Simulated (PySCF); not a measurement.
# CH₈OSSi₂: core binding energies at several levels of theory, part 3 of 4

PySCF 2.14.0. Atoms count from 0. Earlier steps stand in the parts before.

## Step 6: Core holes by ΔSCF: HF, X2C

The job: settings as JSON, then the geometry in Å.

```
{"job": {"kind": "xps", "xc": "HF"}, "charge": 0, "multiplicity": 1}
C     -2.089943    -0.614380     0.389734
S     -1.119680    -1.083852    -1.081936
Si     0.030234     0.688817    -1.369551
O      1.147753     0.891065    -0.158856
Si     2.061002    -0.099262     0.820282
H     -1.440080    -0.414667     1.252590
H     -2.721265     0.261969     0.186210
H     -2.737232    -1.469216     0.626032
H      0.700427     0.495899    -2.685479
H     -0.842618     1.894613    -1.358814
H      1.187222    -0.782118     1.821236
H      2.780810    -1.129831     0.014360
H      3.048091     0.758305     1.532566
```

With the program's defaults for keys left out, this is: delta-SCF UKS HF, pcX-2 on the ionised atom, pcseg-1 elsewhere, spin-free X2C.

What it wrote:

```text
ground state, core basis on atom 0 (C), 153 functions
  cycle   1  E = -1094.84512709  |g| = 5.81e-01
  cycle   2  E = -1094.91937335  |g| = 3.39e-01
  cycle   3  E = -1094.94240024  |g| = 6.79e-02
  cycle   4  E = -1094.94393471  |g| = 1.67e-02
  cycle   5  E = -1094.94404426  |g| = 4.18e-03
  cycle   6  E = -1094.94405410  |g| = 1.26e-03
  cycle   7  E = -1094.94405538  |g| = 4.36e-04
  E(ground) = -1094.94405538 Eh
hole in C 1s of atom 0
  cycle   1  E = -1083.67016815  |g| = 1.49e+00
  cycle   2  E = -1083.99439959  |g| = 8.31e-01
  cycle   3  E = -1084.22786688  |g| = 1.16e-01
  cycle   4  E = -1084.23433555  |g| = 2.45e-02
  cycle   5  E = -1084.23513503  |g| = 1.55e-02
  cycle   6  E = -1084.23572849  |g| = 8.21e-03
  cycle   7  E = -1084.23592084  |g| = 4.17e-03
  cycle   8  E = -1084.23596164  |g| = 1.76e-03
  cycle   9  E = -1084.23597026  |g| = 8.00e-04
  cycle  10  E = -1084.23597239  |g| = 4.13e-04
  E(ion) = -1084.23597239 Eh   <S^2> = 0.8014   hole on atom = 1.000   binding energy = 291.382 eV
ground state, core basis on atom 1 (S), 164 functions
  cycle   1  E = -1095.08090364  |g| = 9.87e-02
  cycle   2  E = -1095.08110728  |g| = 9.13e-03
  cycle   3  E = -1095.08111910  |g| = 2.84e-03
  cycle   4  E = -1095.08112122  |g| = 8.89e-04
  cycle   5  E = -1095.08112162  |g| = 2.99e-04
  E(ground) = -1095.08112162 Eh
hole in S 1s of atom 1
  cycle   1  E = -1002.84692438  |g| = 5.05e+00
  cycle   2  E = -1003.88463777  |g| = 1.14e+00
  cycle   3  E = -1004.02670893  |g| = 1.33e-01
  cycle   4  E = -1004.03173634  |g| = 3.11e-02
  cycle   5  E = -1004.03211609  |g| = 8.45e-03
  cycle   6  E = -1004.03215603  |g| = 3.15e-03
  cycle   7  E = -1004.03216819  |g| = 1.51e-03
  cycle   8  E = -1004.03217261  |g| = 8.14e-04
  cycle   9  E = -1004.03217431  |g| = 3.55e-04
  E(ion) = -1004.03217431 Eh   <S^2> = 0.7539   hole on atom = 1.000   binding energy = 2477.568 eV
hole in S 2p of atom 1
  cycle   1  E = -1088.45204494  |g| = 1.49e+00
  cycle   2  E = -1088.81785183  |g| = 5.49e-01
  cycle   3  E = -1088.87892349  |g| = 3.72e-02
  cycle   4  E = -1088.87975743  |g| = 1.99e-02
  cycle   5  E = -1088.87999842  |g| = 8.36e-03
  cycle   6  E = -1088.88009951  |g| = 4.65e-03
  cycle   7  E = -1088.88014925  |g| = 2.26e-03
  cycle   8  E = -1088.88016333  |g| = 1.01e-03
  cycle   9  E = -1088.88016589  |g| = 3.78e-04
  E(ion) = -1088.88016589 Eh   <S^2> = 0.7648   hole on atom = 1.001   binding energy = 168.737 eV
  2p3/2 = 168.325 eV   2p1/2 = 169.509 eV
ground state, core basis on atom 2 (Si), 164 functions
  cycle   1  E = -1095.02006916  |g| = 7.68e-02
  cycle   2  E = -1095.02041332  |g| = 9.78e-03
  cycle   3  E = -1095.02043436  |g| = 3.09e-03
  cycle   4  E = -1095.02043737  |g| = 8.98e-04
  cycle   5  E = -1095.02043787  |g| = 3.47e-04
  E(ground) = -1095.02043787 Eh
hole in Si 1s of atom 2
  cycle   1  E = -1026.03213051  |g| = 4.32e+00
  cycle   2  E = -1026.94836241  |g| = 1.03e+00
  cycle   3  E = -1027.07268380  |g| = 1.37e-01
  cycle   4  E = -1027.08020134  |g| = 4.27e-02
  cycle   5  E = -1027.08114113  |g| = 9.57e-03
  cycle   6  E = -1027.08122299  |g| = 4.66e-03
  cycle   7  E = -1027.08125577  |g| = 1.88e-03
  cycle   8  E = -1027.08126521  |g| = 8.29e-04
  cycle   9  E = -1027.08126691  |g| = 4.57e-04
  E(ion) = -1027.08126691 Eh   <S^2> = 0.7545   hole on atom = 1.000   binding energy = 1848.719 eV
hole in Si 2p of atom 2
  cycle   1  E = -1090.74904248  |g| = 1.21e+00
  cycle   2  E = -1091.01961233  |g| = 4.39e-01
  cycle   3  E = -1091.06846511  |g| = 5.64e-02
  cycle   4  E = -1091.07015963  |g| = 2.03e-02
  cycle   5  E = -1091.07048540  |g| = 8.13e-03
  cycle   6  E = -1091.07057478  |g| = 4.72e-03
  cycle   7  E = -1091.07062704  |g| = 2.14e-03
  cycle   8  E = -1091.07064167  |g| = 1.01e-03
  cycle   9  E = -1091.07064493  |g| = 4.79e-04
  E(ion) = -1091.07064493 Eh   <S^2> = 0.7619   hole on atom = 1.002   binding energy = 107.479 eV
  2p3/2 = 107.269 eV   2p1/2 = 107.864 eV
ground state, core basis on atom 3 (O), 153 functions
  cycle   1  E = -1094.98183017  |g| = 4.05e-02
  cycle   2  E = -1094.98201308  |g| = 1.12e-02
  cycle   3  E = -1094.98203139  |g| = 6.29e-03
  cycle   4  E = -1094.98203803  |g| = 5.94e-04
  cycle   5  E = -1094.98203826  |g| = 2.07e-04
  E(ground) = -1094.98203826 Eh
hole in O 1s of atom 3
  cycle   1  E = -1074.40943209  |g| = 2.21e+00
  cycle   2  E = -1074.93911433  |g| = 1.18e+00
  cycle   3  E = -1075.23658465  |g| = 1.00e-01
  cycle   4  E = -1075.23944783  |g| = 1.93e-02
  cycle   5  E = -1075.23977823  |g| = 9.10e-03
  cycle   6  E = -1075.23986746  |g| = 2.81e-03
  cycle   7  E = -1075.23987647  |g| = 7.50e-04
  cycle   8  E = -1075.23987721  |g| = 2.82e-04
  E(ion) = -1075.23987721 Eh   <S^2> = 0.7680   hole on atom = 1.000   binding energy = 537.212 eV
ground state, core basis on atom 4 (Si), 164 functions
  cycle   1  E = -1095.01744173  |g| = 8.92e-02
  cycle   2  E = -1095.01789937  |g| = 3.82e-02
  cycle   3  E = -1095.01812874  |g| = 1.18e-02
  cycle   4  E = -1095.01815546  |g| = 9.00e-04
  cycle   5  E = -1095.01815585  |g| = 2.88e-04
  E(ground) = -1095.01815585 Eh
hole in Si 1s of atom 4
  cycle   1  E = -1026.04778893  |g| = 4.31e+00
  cycle   2  E = -1026.99466254  |g| = 9.89e-01
  cycle   3  E = -1027.08216827  |g| = 9.01e-02
  cycle   4  E = -1027.08398262  |g| = 3.74e-02
  cycle   5  E = -1027.08451019  |g| = 7.49e-03
  cycle   6  E = -1027.08455239  |g| = 2.88e-03
  cycle   7  E = -1027.08456652  |g| = 1.50e-03
  cycle   8  E = -1027.08457269  |g| = 5.33e-04
  cycle   9  E = -1027.08457348  |g| = 1.87e-04
  E(ion) = -1027.08457348 Eh   <S^2> = 0.7544   hole on atom = 1.000   binding energy = 1848.567 eV
hole in Si 2p of atom 4
  cycle   1  E = -1090.76326320  |g| = 1.20e+00
  cycle   2  E = -1091.04812229  |g| = 3.78e-01
  cycle   3  E = -1091.07143117  |g| = 3.66e-02
  cycle   4  E = -1091.07189378  |g| = 2.02e-02
  cycle   5  E = -1091.07208373  |g| = 6.35e-03
  cycle   6  E = -1091.07213208  |g| = 3.18e-03
  cycle   7  E = -1091.07215244  |g| = 1.27e-03
  cycle   8  E = -1091.07215614  |g| = 3.91e-04
  E(ion) = -1091.07215614 Eh   <S^2> = 0.7567   hole on atom = 1.002   binding energy = 107.376 eV
  2p3/2 = 107.167 eV   2p1/2 = 107.761 eV
```

Run time: 45 s. Hardware: 1 thread of Arm Neoverse V2, shared host; peak memory 0.56 GiB.

Binding energies by hole, beside the orbital energy of the ground state; the difference holds orbital relaxation and, for a density functional, its self-interaction error:

```
       hole  stands for                  environment  ΔSCF (eV; 2p as the shell's mean)  −ε (eV)   ⟨S²⟩
  C1s on C0          C0    methyl carbon bonded to S                             291.38    306.8  0.801
  S1s on S1          S1       sulfur bonded to C, Si                            2477.57   2509.8  0.754
  S2p on S1          S1       sulfur bonded to C, Si                             168.72    180.4  0.765
Si1s on Si2         Si2  silicon bonded to O, S, 2 H                            1848.72   1877.3  0.755
Si2p on Si2         Si2  silicon bonded to O, S, 2 H                             107.47    116.2  0.762
  O1s on O3          O3        oxygen bonded to 2 Si                             537.21    559.8  0.768
Si1s on Si4         Si4     silicon bonded to O, 3 H                            1848.57   1876.8  0.754
Si2p on Si4         Si4     silicon bonded to O, 3 H                             107.36    115.8  0.757
```

With the spin-orbit splitting: S1 2p3/2 168.33, 2p1/2 169.51 eV; Si2 2p3/2 107.27, 2p1/2 107.86 eV; Si4 2p3/2 107.17, 2p1/2 107.76 eV. The table gives each 2p level as the mean over the whole 2p shell (two parts 2p3/2, one part 2p1/2), which differs a little from the single hole in the log.

## Step 7: X-ray photoelectron lines: SCAN, X2C

Settings changed since step 6:

```diff
@@ -1,2 +1,2 @@
-{"job": {"kind": "xps", "xc": "HF"}, "charge": 0, "multiplicity": 1}
+{"job": {"kind": "xps", "basis": "pcX-1"}, "charge": 0, "multiplicity": 1}
 C     -2.089943    -0.614380     0.389734
```

With the program's defaults for keys left out, this is: delta-SCF UKS SCAN, pcX-1 on the ionised atom, pcseg-1 elsewhere, spin-free X2C.

What it wrote:

```text
ground state, core basis on atom 0 (C), 132 functions
  cycle   1  E = -1097.33908896  |g| = 7.37e-01
  cycle   2  E = -1096.98697076  |g| = 1.52e+00
  cycle   3  E = -1097.44238122  |g| = 1.59e-01
  cycle   4  E = -1097.44807822  |g| = 6.67e-02
  cycle   5  E = -1097.44945607  |g| = 1.51e-02
  cycle   6  E = -1097.44953461  |g| = 2.90e-03
  cycle   7  E = -1097.44953820  |g| = 1.71e-03
  cycle   8  E = -1097.44953823  |g| = 3.49e-04
  E(ground) = -1097.53207372 Eh
hole in C 1s of atom 0
  cycle   1  E = -1086.16764180  |g| = 1.50e+00
  cycle   2  E = -1084.83224831  |g| = 2.05e+00
  cycle   3  E = -1086.58587601  |g| = 5.15e-01
  cycle   4  E = -1086.66655357  |g| = 3.86e-01
  cycle   5  E = -1086.72884637  |g| = 1.34e-01
  cycle   6  E = -1086.73554086  |g| = 4.02e-02
  cycle   7  E = -1086.73638758  |g| = 6.80e-03
  cycle   8  E = -1086.73642559  |g| = 3.02e-03
  cycle   9  E = -1086.73643568  |g| = 1.30e-03
  cycle  10  E = -1086.73643882  |g| = 7.10e-04
  cycle  11  E = -1086.73644091  |g| = 2.41e-04
  E(ion) = -1086.81932874 Eh   <S^2> = 0.7735   hole on atom = 1.000   binding energy = 291.509 eV
ground state, core basis on atom 1 (S), 144 functions
  cycle   1  E = -1097.59490305  |g| = 2.63e-01
  cycle   2  E = -1097.59434942  |g| = 6.53e-02
  cycle   3  E = -1097.59332615  |g| = 9.04e-02
  cycle   4  E = -1097.59554222  |g| = 7.68e-03
  cycle   5  E = -1097.59554942  |g| = 6.08e-03
  cycle   6  E = -1097.59555658  |g| = 6.30e-04
  cycle   7  E = -1097.59555529  |g| = 1.68e-04
  E(ground) = -1097.66261203 Eh
hole in S 1s of atom 1
  cycle   1  E = -1005.36331110  |g| = 5.08e+00
  cycle   2  E = -1004.52569027  |g| = 2.46e+00
  cycle   3  E = -998.25744587  |g| = 2.47e+00
  cycle   4  E = -1006.51062056  |g| = 3.36e-01
  cycle   5  E = -1006.53924644  |g| = 3.00e-01
  cycle   6  E = -1006.57979155  |g| = 9.61e-02
  cycle   7  E = -1006.58307776  |g| = 3.26e-02
  cycle   8  E = -1006.58352823  |g| = 1.08e-02
  cycle   9  E = -1006.58358029  |g| = 3.24e-03
  cycle  10  E = -1006.58358558  |g| = 5.33e-04
  cycle  11  E = -1006.58358749  |g| = 2.35e-04
  E(ion) = -1006.64279732 Eh   <S^2> = 0.7515   hole on atom = 1.000   binding energy = 2476.775 eV
hole in S 2p of atom 1
  cycle   1  E = -1090.91998303  |g| = 1.52e+00
  cycle   2  E = -1090.71918846  |g| = 1.33e+00
  cycle   3  E = -1091.28351580  |g| = 3.99e-01
  cycle   4  E = -1091.34541892  |g| = 2.26e-01
  cycle   5  E = -1091.36257082  |g| = 7.46e-02
  cycle   6  E = -1091.36518083  |g| = 1.05e-02
  cycle   7  E = -1091.36521744  |g| = 7.48e-03
  cycle   8  E = -1091.36524621  |g| = 1.46e-03
  cycle   9  E = -1091.36524972  |g| = 8.85e-04
  cycle  10  E = -1091.36525174  |g| = 3.54e-04
  E(ion) = -1091.43959229 Eh   <S^2> = 0.7532   hole on atom = 1.001   binding energy = 169.337 eV
  2p3/2 = 169.098 eV   2p1/2 = 170.341 eV
ground state, core basis on atom 2 (Si), 144 functions
  cycle   1  E = -1097.54830685  |g| = 1.84e-01
  cycle   2  E = -1097.54812554  |g| = 4.90e-02
  cycle   3  E = -1097.54793522  |g| = 4.87e-02
  cycle   4  E = -1097.54868225  |g| = 8.06e-03
  cycle   5  E = -1097.54869202  |g| = 1.40e-03
  cycle   6  E = -1097.54869260  |g| = 2.91e-04
  E(ground) = -1097.58937146 Eh
hole in Si 1s of atom 2
  cycle   1  E = -1028.57920583  |g| = 4.35e+00
  cycle   2  E = -1028.17516291  |g| = 2.31e+00
  cycle   3  E = -1028.81121257  |g| = 1.07e+00
  cycle   4  E = -1029.53983423  |g| = 3.92e-01
  cycle   5  E = -1029.60150837  |g| = 2.77e-01
  cycle   6  E = -1029.63257164  |g| = 8.98e-02
  cycle   7  E = -1029.63581146  |g| = 2.09e-02
  cycle   8  E = -1029.63608986  |g| = 4.66e-03
  cycle   9  E = -1029.63610210  |g| = 1.17e-03
  cycle  10  E = -1029.63610352  |g| = 3.01e-04
  E(ion) = -1029.68596439 Eh   <S^2> = 0.7523   hole on atom = 1.000   binding energy = 1847.746 eV
hole in Si 2p of atom 2
  cycle   1  E = -1093.24148005  |g| = 1.23e+00
  cycle   2  E = -1092.79800868  |g| = 1.30e+00
  cycle   3  E = -1093.41981527  |g| = 4.47e-01
  cycle   4  E = -1093.55499684  |g| = 1.38e-01
  cycle   5  E = -1093.56203151  |g| = 1.02e-01
  cycle   6  E = -1093.56621191  |g| = 2.59e-02
  cycle   7  E = -1093.56650891  |g| = 4.62e-03
  cycle   8  E = -1093.56652383  |g| = 1.47e-03
  cycle   9  E = -1093.56652442  |g| = 3.79e-04
  E(ion) = -1093.61882105 Eh   <S^2> = 0.7518   hole on atom = 1.003   binding energy = 108.044 eV
  2p3/2 = 107.875 eV   2p1/2 = 108.499 eV
ground state, core basis on atom 3 (O), 132 functions
  cycle   1  E = -1097.45380218  |g| = 3.98e-02
  cycle   2  E = -1097.45351562  |g| = 4.86e-02
  cycle   3  E = -1097.45409932  |g| = 1.57e-02
  cycle   4  E = -1097.45414111  |g| = 5.46e-03
  cycle   5  E = -1097.45414824  |g| = 1.11e-03
  cycle   6  E = -1097.45414937  |g| = 3.03e-04
  E(ground) = -1097.53372383 Eh
hole in O 1s of atom 3
  cycle   1  E = -1076.85153340  |g| = 2.23e+00
  cycle   2  E = -1076.01968135  |g| = 2.32e+00
  cycle   3  E = -1077.51214260  |g| = 5.61e-01
  cycle   4  E = -1077.55939830  |g| = 4.06e-01
  cycle   5  E = -1077.67626428  |g| = 7.45e-02
  cycle   6  E = -1077.67946122  |g| = 1.18e-02
  cycle   7  E = -1077.67954160  |g| = 4.42e-03
  cycle   8  E = -1077.67955390  |g| = 1.35e-03
  cycle   9  E = -1077.67955602  |g| = 7.77e-04
  cycle  10  E = -1077.67955548  |g| = 1.64e-04
  E(ion) = -1077.76054121 Eh   <S^2> = 0.7616   hole on atom = 1.000   binding energy = 538.056 eV
ground state, core basis on atom 4 (Si), 144 functions
  cycle   1  E = -1097.54820831  |g| = 1.86e-01
  cycle   2  E = -1097.54786733  |g| = 6.65e-02
  cycle   3  E = -1097.54712083  |g| = 8.57e-02
  cycle   4  E = -1097.54849898  |g| = 1.17e-02
  cycle   5  E = -1097.54852157  |g| = 1.64e-03
  cycle   6  E = -1097.54852236  |g| = 2.77e-04
  E(ground) = -1097.59001020 Eh
hole in Si 1s of atom 4
  cycle   1  E = -1028.59310953  |g| = 4.35e+00
  cycle   2  E = -1027.53856770  |g| = 2.32e+00
  cycle   3  E = -1024.66086822  |g| = 2.43e+00
  cycle   4  E = -1029.39895899  |g| = 7.10e-01
  cycle   5  E = -1029.54762281  |g| = 4.79e-01
  cycle   6  E = -1029.63569703  |g| = 8.62e-02
  cycle   7  E = -1029.63977315  |g| = 3.87e-02
  cycle   8  E = -1029.64040638  |g| = 1.51e-02
  cycle   9  E = -1029.64054680  |g| = 4.31e-03
  cycle  10  E = -1029.64055850  |g| = 1.04e-03
  cycle  11  E = -1029.64055926  |g| = 3.59e-04
  E(ion) = -1029.69054595 Eh   <S^2> = 0.7522   hole on atom = 1.000   binding energy = 1847.639 eV
hole in Si 2p of atom 4
  cycle   1  E = -1093.25114532  |g| = 1.22e+00
  cycle   2  E = -1092.00273111  |g| = 1.42e+00
  cycle   3  E = -1093.21957444  |g| = 7.12e-01
  cycle   4  E = -1093.53353985  |g| = 2.16e-01
  cycle   5  E = -1093.54954039  |g| = 1.94e-01
  cycle   6  E = -1093.56437930  |g| = 3.19e-02
  cycle   7  E = -1093.56490861  |g| = 1.25e-02
  cycle   8  E = -1093.56499783  |g| = 4.17e-03
  cycle   9  E = -1093.56500947  |g| = 1.06e-03
  cycle  10  E = -1093.56501009  |g| = 3.59e-04
  E(ion) = -1093.61793127 Eh   <S^2> = 0.7514   hole on atom = 1.002   binding energy = 108.086 eV
  2p3/2 = 107.825 eV   2p1/2 = 108.448 eV
```

Run time: 48 s. Hardware: 1 thread of Arm Neoverse V2, shared host; peak memory 0.56 GiB.

Binding energies by hole, beside the orbital energy of the ground state; the difference holds orbital relaxation and, for a density functional, its self-interaction error:

```
       hole  stands for                  environment  ΔSCF (eV; 2p as the shell's mean)  −ε (eV)   ⟨S²⟩
  C1s on C0          C0    methyl carbon bonded to S                             291.51    274.6  0.773
  S1s on S1          S1       sulfur bonded to C, Si                            2476.78   2414.8  0.751
  S2p on S1          S1       sulfur bonded to C, Si                             169.51    158.0  0.753
Si1s on Si2         Si2  silicon bonded to O, S, 2 H                            1847.75   1794.6  0.752
Si2p on Si2         Si2  silicon bonded to O, S, 2 H                             108.08     97.3  0.752
  O1s on O3          O3        oxygen bonded to 2 Si                             538.06    516.6  0.762
Si1s on Si4         Si4     silicon bonded to O, 3 H                            1847.64   1794.2  0.752
Si2p on Si4         Si4     silicon bonded to O, 3 H                             108.03     97.0  0.751
```

With the spin-orbit splitting: S1 2p3/2 169.10, 2p1/2 170.34 eV; Si2 2p3/2 107.88, 2p1/2 108.50 eV; Si4 2p3/2 107.82, 2p1/2 108.45 eV. The table gives each 2p level as the mean over the whole 2p shell (two parts 2p3/2, one part 2p1/2), which differs a little from the single hole in the log.

(Continued in part 4 of 4.)
